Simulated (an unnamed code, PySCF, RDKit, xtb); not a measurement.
# [C2H9Si2]+: from the formula to a structure, part 2 of 3

Task: start from the formula [C2H9Si2]+ (charge +1), draw up candidate structures, narrow them down in stages, and characterise the one that lies lowest at 400 K.

xtb, the unnamed code and PySCF; isolated molecules. The steps go on from the part before.

**6. Third filter: density-functional geometries**

6 candidates are relaxed at PBE0-D3(BJ)/def2-SVP (chosen among the lowest in one piece). The first, c015ar:

Contents of input.yaml:

```yaml
crystal:
  periodic: [false, false, false]
  atoms:
    - {symbol: C, position_ang: [-2.033043, 0.597334, 0.448743]}
    - {symbol: C, position_ang: [-1.180282, -1.655524, -1.696676]}
    - {symbol: Si, position_ang: [-0.333403, 1.377239, 0.401907]}
    - {symbol: Si, position_ang: [-1.129744, -0.975276, 0.012243]}
    - {symbol: H, position_ang: [-2.516220, 0.602617, 1.437386]}
    - {symbol: H, position_ang: [-2.724952, 0.971577, -0.321331]}
    - {symbol: H, position_ang: [0.353767, 1.649463, 1.681998]}
    - {symbol: H, position_ang: [0.032798, 2.155603, -0.800814]}
    - {symbol: H, position_ang: [0.353506, -0.078835, 0.010106]}
    - {symbol: H, position_ang: [-0.781430, -1.844064, 1.158876]}
    - {symbol: H, position_ang: [-0.308354, -2.296087, -1.899725]}
    - {symbol: H, position_ang: [-1.235450, -0.859595, -2.454824]}
    - {symbol: H, position_ang: [-2.087908, -2.278038, -1.790797]}
basis:
  gaussian:
    orbitals: def2-SVP
total_charge: 1
hamiltonian:
  xc: pbe0
  dispersion: d3bj
scf:
  lower_state_search: off
relax:
  f_tol: 0.003
```

The run is started by

```sh
dft run input.yaml --threads 2 --pin off --max-ram 4350MiB --events-out events.jsonl --progress --plain --runs-dir runs
```

Log, cut to the lines that bear on the results:

```text
Warning: RAYON_NUM_THREADS=2 ignored (pool sized by the plan → 2); use --threads N
[...]
Functional definition: PBE0
  name "PBE0"
[...]
1166 factors; integrals over basis functions are off by at most 3.4e-4 eV
[...]
mean field -17952.85288019 eV, -659.7551744664 hartree, gradient 3.7e-6 eV, S^2 0.000000; 0 other end points of the search recorded, 0 dependent functions left out
[...]
Atom 9 at    -0.783721    -1.848011     1.161789 Å, force    -0.000316    -0.000197     0.000006 eV/Å
Atom 10 at    -0.307687    -2.291362    -1.895733 Å, force    -0.000404     0.000099     0.000261 eV/Å
Atom 11 at    -1.227777    -0.848126    -2.445871 Å, force    -0.000143    -0.000404     0.000194 eV/Å
Atom 12 at    -2.089141    -2.268949    -1.795794 Å, force    -0.000065     0.000100     0.000184 eV/Å
Dipole moment:     0.033508     0.075852     0.025733 e Å
Checks for a lower state left out: stability, starts, cluster_reference, orbital_swaps, neighbouring_geometries, increment
```

Run time: 11 s. Hardware: 2 threads of AMD EPYC 7R43 (Zen 3), shared host; peak memory 0.22 GiB.

Energy change by step (eV): 0.0000, -0.0003, -0.0004, -0.0004, -0.0004, -0.0004.

After the run. Bond lengths: C1–Si3 1.869 Å, C1–Si4 1.864 Å, C2–Si4 1.840 Å, C1–H5 1.099 Å, C1–H6 1.100 Å, Si3–H7 1.479 Å, Si3–H8 1.479 Å, Si3–H9 1.659 Å, Si4–H10 1.480 Å, C2–H11 1.100 Å, C2–H12 1.100 Å, C2–H13 1.104 Å. Some angles: Si3–C1–Si4 84.6°, C1–Si4–C2 120.8°, C1–Si3–H7 118.5°, C1–Si3–H8 117.8°, C1–Si3–H9 91.0°, Si3–C1–H5 114.7°, Si3–C1–H6 114.3°, Si4–C1–H5 115.2°, Si4–C1–H6 115.1°, C1–Si4–H10 115.5°. H9 bridges Si3 and Si4 (1.659 and 1.733 Å).

**7. After refinement**

| label | spin | r2SCAN-D4/def2-SVP (kcal/mol) | PBE0-D3(BJ)/def2-SVP, relaxed (kcal/mol) | time | note |
| --- | --- | --- | --- | --- | --- |
| c015ar | singlet | -9.9 | 0.0 | 11 s | H-bridged |
| c971a | singlet | 0.0 | 5.2 | 95 s |  |
| c960a | singlet | 1.9 | 8.6 | 22 s |  |
| c960b | singlet | 1.9 | 8.6 | 30 s | same minimum as c960a |
| c607a | singlet | 6.4 | 11.5 | 80 s | same minimum as c607b |
| c607b | singlet | 6.2 | 11.5 | 48 s |  |

c015ar: Bond lengths: C1–Si3 1.869 Å, C1–Si4 1.864 Å, C2–Si4 1.840 Å, C1–H5 1.099 Å, C1–H6 1.100 Å, Si3–H7 1.479 Å, Si3–H8 1.479 Å, Si3–H9 1.659 Å, Si4–H10 1.480 Å, C2–H11 1.100 Å, C2–H12 1.100 Å, C2–H13 1.104 Å. Some angles: Si3–C1–Si4 84.6°, C1–Si4–C2 120.8°, C1–Si3–H7 118.5°, C1–Si3–H8 117.8°, C1–Si3–H9 91.0°, Si3–C1–H5 114.7°, Si3–C1–H6 114.3°, Si4–C1–H5 115.2°, Si4–C1–H6 115.1°, C1–Si4–H10 115.5°. H9 bridges Si3 and Si4 (1.659 and 1.733 Å).

c971a: Bond lengths: C1–Si3 1.835 Å, C2–Si3 1.835 Å, Si3–Si4 2.360 Å, C1–H5 1.099 Å, C1–H6 1.104 Å, C1–H7 1.108 Å, C2–H8 1.108 Å, C2–H9 1.103 Å, C2–H10 1.100 Å, Si4–H11 1.491 Å, Si4–H12 1.488 Å, Si4–H13 1.485 Å. Some angles: C1–Si3–C2 117.4°, C1–Si3–Si4 121.0°, C2–Si3–Si4 121.6°, Si3–C1–H5 113.7°, Si3–C1–H6 110.2°, Si3–C1–H7 107.9°, Si3–C2–H8 107.6°, Si3–C2–H9 111.0°, Si3–C2–H10 113.3°, Si3–Si4–H11 103.0°.

c960a: Bond lengths: C1–Si3 1.825 Å, C2–Si3 1.796 Å, C2–Si4 1.957 Å, C1–H5 1.106 Å, C1–H6 1.099 Å, C1–H7 1.106 Å, Si3–H8 1.482 Å, C2–H9 1.103 Å, C2–H10 1.104 Å, Si4–H11 1.488 Å, Si4–H12 1.483 Å, Si4–H13 1.488 Å. Some angles: C1–Si3–C2 124.4°, Si3–C2–Si4 112.2°, C1–Si3–H8 117.4°, C2–Si3–H8 118.1°, Si3–C1–H5 109.3°, Si3–C1–H6 113.0°, Si3–C1–H7 109.2°, Si3–C2–H9 111.9°, Si3–C2–H10 111.2°, Si4–C2–H9 105.6°.

c960b: Bond lengths: C1–Si3 1.825 Å, C2–Si3 1.796 Å, C2–Si4 1.957 Å, C1–H5 1.099 Å, C1–H6 1.105 Å, C1–H7 1.106 Å, Si3–H8 1.482 Å, C2–H9 1.103 Å, C2–H10 1.104 Å, Si4–H11 1.483 Å, Si4–H12 1.488 Å, Si4–H13 1.488 Å. Some angles: C1–Si3–C2 124.4°, Si3–C2–Si4 112.1°, C1–Si3–H8 117.4°, C2–Si3–H8 118.0°, Si3–C1–H5 113.0°, Si3–C1–H6 109.3°, Si3–C1–H7 109.2°, Si3–C2–H9 111.9°, Si3–C2–H10 111.2°, Si4–C2–H9 105.6°.

**8. Harmonic analysis of the finalists**

The lowest few in one piece go on as finalists (c607b drops out). Harmonic vibrations at PBE0-D3(BJ)/def2-SVP test each finalist and give the zero-point energy and the thermal terms. The first, c015ar:

Contents of input.yaml:

```yaml
crystal:
  periodic: [false, false, false]
  atoms:
    - symbol: C
      position_ang: [-2.033613, 0.595026, 0.449637]
    - symbol: C
      position_ang: [-1.179943, -1.651336, -1.695730]
    - symbol: Si
      position_ang: [-0.336193, 1.375034, 0.397366]
    - symbol: Si
      position_ang: [-1.131723, -0.977478, 0.016238]
    - symbol: H
      position_ang: [-2.512175, 0.602228, 1.439344]
    - symbol: H
      position_ang: [-2.725027, 0.963960, -0.321835]
    - symbol: H
      position_ang: [0.353206, 1.652727, 1.675627]
    - symbol: H
      position_ang: [0.030288, 2.146700, -0.810144]
    - symbol: H
      position_ang: [0.352790, -0.084000, 0.012196]
    - symbol: H
      position_ang: [-0.783721, -1.848011, 1.161789]
    - symbol: H
      position_ang: [-0.307687, -2.291362, -1.895733]
    - symbol: H
      position_ang: [-1.227777, -0.848126, -2.445871]
    - symbol: H
      position_ang: [-2.089141, -2.268949, -1.795794]
basis:
  gaussian:
    orbitals: def2-SVP
total_charge: 1
hamiltonian:
  xc: {name: PBE0}
  dispersion: d3bj
scf:
  lower_state_search: off
phonons: {}
```

The run is started by

```sh
dft run input.yaml --threads 2 --pin off --max-ram 4350MiB --events-out events.jsonl --progress --plain --runs-dir runs
```

Log, cut to the lines that bear on the results:

```text
Warning: RAYON_NUM_THREADS=2 ignored (pool sized by the plan → 2); use --threads N
[... 2 set-up lines as earlier in the session ...]
[...]
1166 factors; integrals over basis functions are off by at most 3.4e-4 eV
[...]
mean field -17952.85287607 eV, -659.7551743146 hartree, gradient 3.7e-6 eV, S^2 0.000000; 0 other end points of the search recorded, 0 dependent functions left out
[...]
Atom 12 at    -2.089141    -2.268949    -1.795794 Å, force    -0.000060     0.000102     0.000184 eV/Å
Dipole moment:     0.033508     0.075851     0.025734 e Å
Vibrations: 112.35 143.09 203.20 342.53 399.03 486.11 528.19 611.41 632.73 695.93 736.58 760.21 808.66 846.35 880.74 907.84 909.74 950.73 958.08 1273.41 1341.36 1384.29 1405.11 1409.48 1636.51 2302.91 2315.45 2342.49 3059.54 3121.73 3164.38 3190.31 3204.77 cm⁻¹, zero-point energy 2.669704 eV
Checks for a lower state left out: stability, starts, cluster_reference, orbital_swaps, neighbouring_geometries, increment
```

Wall time 2 min (2 threads of AMD EPYC 7R43 (Zen 3), shared host); peak memory 0.22 GiB.

**9. Thermal terms of the finalists**

At 400 K and 1 atm, ideal gas, rigid rotor and harmonic oscillator:

| label | SMILES | spin | point group | lowest mode (cm⁻¹) | zero-point (kcal/mol) | G − E (kcal/mol) |
| --- | --- | --- | --- | --- | --- | --- |
| c015ar | [CH3][SiH]1[H][SiH2][CH2]1 ‡ | singlet | C1 | 112 | 61.6 | 33.5 |
| c971a | C[Si+](C)[SiH3] | singlet | C1 | 11i | 60.8 | 29.5 |
| c960a | C[SiH+]C[SiH3] | singlet | C1 | 59 | 60.6 | 30.1 |

Chiral structures get −RT ln 2 for their mirror image.

‡ marks the bonded skeleton alone, with all bonds drawn single: no Lewis structure was assigned that passes a check against the bond lengths.

c971a keeps an imaginary mode, a small one that points to a nearly free motion; the harmonic terms are rough for it.

**10. The final energy**

Each finalist gets a single point at CCSD(T)/def2-SVP + MP2/def2-TZVPP - MP2/def2-SVP.

c015ar, CCSD(T)/def2-SVP:

Edit input.yaml of step 8 so:

```diff
@@ -30,10 +30,4 @@
 basis:
-  gaussian:
-    orbitals: def2-SVP
+  gaussian: {orbitals: def2-SVP}
 total_charge: 1
-hamiltonian:
-  xc: {name: PBE0}
-  dispersion: d3bj
-scf:
-  lower_state_search: off
-phonons: {}
+correlation: {method: ccsd_t, frozen_orbitals: {Si: 5, H: 0, C: 1}}
```

The run is started by

```sh
dft run input.yaml --threads 2 --pin off --max-ram 4350MiB --events-out events.jsonl --progress --plain --runs-dir runs
```

Log, cut to the lines that bear on the results:

```text
Warning: RAYON_NUM_THREADS=2 ignored (pool sized by the plan → 2); use --threads N
Functional definition: HF
  name "HF"
[...]
1092 factors; integrals over basis functions are off by at most 1.3e-3 eV
[...]
mean field -17914.59814400 eV, -658.3493388411 hartree, gradient 1.0e-6 eV, S^2 0.000000; 0 other end points of the search recorded, 0 dependent functions left out
12 core orbitals not correlated: weight in the atoms' cores, before any rotation towards them, 1.000 or more for the frozen orbitals, at most 0.000 for the correlated occupied ones
reference -17914.59814400 eV, -658.3493388411 hartree; 12, 12 occupied and 85, 85 virtual orbitals, 1092 factors
second order -13.02137187 eV of doubles, -0.00000000 eV of singles
cycle   1  -14.25687654 eV  change    -1.2e0 eV  update   8.5e-2
[...]
cycle   9  -14.77182260 eV  change    5.1e-6 eV  update   1.4e-5
perturbative correction -0.44514730 eV, -0.0163588615 hartree
Total energy: -17929.81511389 eV, -658.9085521703 hartree
```

It took 6.9 s on 2 threads of AMD EPYC 7R43 (Zen 3), shared host; peak memory 0.47 GiB.

**11. c015ar at MP2/def2-TZVPP**

Contents of input.yaml:

```yaml
crystal:
  periodic: [false, false, false]
  atoms:
    - {symbol: C, position_ang: [-2.033613, 0.595026, 0.449637]}
    - {symbol: C, position_ang: [-1.179943, -1.651336, -1.695730]}
    - {symbol: Si, position_ang: [-0.336193, 1.375034, 0.397366]}
    - {symbol: Si, position_ang: [-1.131723, -0.977478, 0.016238]}
    - {symbol: H, position_ang: [-2.512175, 0.602228, 1.439344]}
    - {symbol: H, position_ang: [-2.725027, 0.963960, -0.321835]}
    - {symbol: H, position_ang: [0.353206, 1.652727, 1.675627]}
    - {symbol: H, position_ang: [0.030288, 2.146700, -0.810144]}
    - {symbol: H, position_ang: [0.352790, -0.084000, 0.012196]}
    - {symbol: H, position_ang: [-0.783721, -1.848011, 1.161789]}
    - {symbol: H, position_ang: [-0.307687, -2.291362, -1.895733]}
    - {symbol: H, position_ang: [-1.227777, -0.848126, -2.445871]}
    - {symbol: H, position_ang: [-2.089141, -2.268949, -1.795794]}
basis:
  gaussian: {orbitals: def2-TZVPP}
correlation: {method: mp2, frozen_orbitals: {Si: 5, H: 0, C: 1}}
total_charge: 1
```

The run is started by

```sh
dft run input.yaml --threads 2 --pin off --max-ram 4350MiB --events-out events.jsonl --progress --plain --runs-dir runs
```

Log, cut to the lines that bear on the results:

```text
Warning: RAYON_NUM_THREADS=2 ignored (pool sized by the plan → 2); use --threads N
[... 2 set-up lines as earlier in the session ...]
[...]
1536 factors; integrals over basis functions are off by at most 1.2e-3 eV
[...]
mean field -17922.70236026 eV, -658.6471632955 hartree, gradient 4.6e-6 eV, S^2 0.000000; 0 other end points of the search recorded, 0 dependent functions left out
12 core orbitals not correlated: weight in the atoms' cores, before any rotation towards them, 1.000 or more for the frozen orbitals, at most 0.000 for the correlated occupied ones
reference -17922.70236026 eV, -658.6471632955 hartree; 12, 12 occupied and 248, 248 virtual orbitals, 1536 factors
second order -15.99035222 eV of doubles, -0.00000000 eV of singles
Total energy: -17938.69271248 eV, -659.2347979009 hartree
```

Run time: 6.6 s. Hardware: 2 threads of AMD EPYC 7R43 (Zen 3), shared host; peak memory 0.69 GiB.

**12. c971a at CCSD(T)/def2-SVP**

Contents of input.yaml:

```yaml
basis:
  gaussian: {orbitals: def2-SVP}
crystal:
  periodic: [false, false, false]
  atoms:
    - {symbol: C, position_ang: [-0.291703, -1.637675, 0.575599]}
    - {symbol: C, position_ang: [1.424804, 0.892961, -0.121040]}
    - {symbol: Si, position_ang: [0.114497, -0.295934, -0.608664]}
    - {symbol: Si, position_ang: [-0.992400, -0.130712, -2.686838]}
    - {symbol: H, position_ang: [-1.179835, -2.220672, 0.295631]}
    - {symbol: H, position_ang: [-0.415443, -1.224772, 1.592507]}
    - {symbol: H, position_ang: [0.579490, -2.319920, 0.627732]}
    - {symbol: H, position_ang: [0.933599, 1.860957, 0.102401]}
    - {symbol: H, position_ang: [2.109773, 1.092801, -0.962481]}
    - {symbol: H, position_ang: [1.991792, 0.576301, 0.766356]}
    - {symbol: H, position_ang: [-0.498780, -1.327966, -3.426056]}
    - {symbol: H, position_ang: [-2.440524, -0.225758, -2.356555]}
    - {symbol: H, position_ang: [-0.587480, 1.157496, -3.304946]}
magnetization: {spin_polarized: false, initial_magnetization: 0}
total_charge: 1
correlation: {method: ccsd_t, frozen_orbitals: {Si: 5, H: 0, C: 1}}
```

The run is started by

```sh
dft run input.yaml --threads 2 --pin off --max-ram 4350MiB --events-out events.jsonl --progress --plain --runs-dir runs
```

Log, cut to the lines that bear on the results:

```text
Warning: RAYON_NUM_THREADS=2 ignored (pool sized by the plan → 2); use --threads N
[... 2 set-up lines as earlier in the session ...]
[...]
1094 factors; integrals over basis functions are off by at most 1.2e-3 eV
[...]
mean field -17914.54951593 eV, -658.3475517926 hartree, gradient 1.6e-6 eV, S^2 0.000000; 0 other end points of the search recorded, 0 dependent functions left out
12 core orbitals not correlated: weight in the atoms' cores, before any rotation towards them, 1.000 or more for the frozen orbitals, at most 0.000 for the correlated occupied ones
reference -17914.54951593 eV, -658.3475517926 hartree; 12, 12 occupied and 85, 85 virtual orbitals, 1094 factors
second order -12.76527412 eV of doubles, -0.00000000 eV of singles
cycle   1  -14.08133105 eV  change    -1.3e0 eV  update   8.8e-2
[...]
cycle   9  -14.60504842 eV  change    1.6e-6 eV  update   1.5e-5
perturbative correction -0.42010353 eV, -0.0154385199 hartree
Total energy: -17929.57466788 eV, -658.8997159423 hartree
```

Wall time 7.5 s (2 threads of AMD EPYC 7R43 (Zen 3), shared host); peak memory 0.47 GiB.

**13. Free energies and the winner**

Energies in kcal/mol from c015ar; G adds the thermal terms to the CCSD(T)/def2-SVP + MP2/def2-TZVPP - MP2/def2-SVP energy. The columns left of the relaxed level are at the tight-binding geometries, except for labels with r, relaxed at the screening level.

```csv
label,SMILES,spin,r2SCAN-D4/def2-SVP,PBE0-D3(BJ)/def2-SVP,HF/def2-SVP,MP2/def2-SVP,CCSD(T)/def2-SVP + MP2/def2-TZVPP - MP2/def2-SVP,G,share at equilibrium,T1
c015ar,[CH3][SiH]1[H][SiH2][CH2]1 ‡,singlet,0.0,0.0,0.0,0.0,0.0,0.0,97.9 %,0.011
c971a,C[Si+](C)[SiH3],singlet,9.9,5.2,1.1,7.0,7.2,3.2,1.8 %,0.012
c960a,C[SiH+]C[SiH3],singlet,11.7,8.6,1.7,6.4,8.0,4.6,0.3 %,0.012
```

‡ marks the bonded skeleton alone, with all bonds drawn single: no Lewis structure was assigned that passes a check against the bond lengths.

Lowest found: c015ar, `[CH3][SiH]1[H][SiH2][CH2]1` ‡, a singlet of point group C1. Bond lengths: C1–Si3 1.869 Å, C1–Si4 1.864 Å, C2–Si4 1.840 Å, C1–H5 1.099 Å, C1–H6 1.100 Å, Si3–H7 1.479 Å, Si3–H8 1.479 Å, Si3–H9 1.659 Å, Si4–H10 1.480 Å, C2–H11 1.100 Å, C2–H12 1.100 Å, C2–H13 1.104 Å. Some angles: Si3–C1–Si4 84.6°, C1–Si4–C2 120.8°, C1–Si3–H7 118.5°, C1–Si3–H8 117.8°, C1–Si3–H9 91.0°, Si3–C1–H5 114.7°, Si3–C1–H6 114.3°, Si4–C1–H5 115.2°, Si4–C1–H6 115.1°, C1–Si4–H10 115.5°. H9 bridges Si3 and Si4 (1.659 and 1.733 Å).

```xyz
13

C    -2.0336    0.5950    0.4496
C    -1.1799   -1.6513   -1.6957
Si   -0.3362    1.3750    0.3974
Si   -1.1317   -0.9775    0.0162
H    -2.5122    0.6022    1.4393
H    -2.7250    0.9640   -0.3218
H     0.3532    1.6527    1.6756
H     0.0303    2.1467   -0.8101
H     0.3528   -0.0840    0.0122
H    -0.7837   -1.8480    1.1618
H    -0.3077   -2.2914   -1.8957
H    -1.2278   -0.8481   -2.4459
H    -2.0891   -2.2689   -1.7958
```

‡ marks the bonded skeleton alone, with all bonds drawn single: no Lewis structure was assigned that passes a check against the bond lengths.

(Continued in part 3 of 3.)
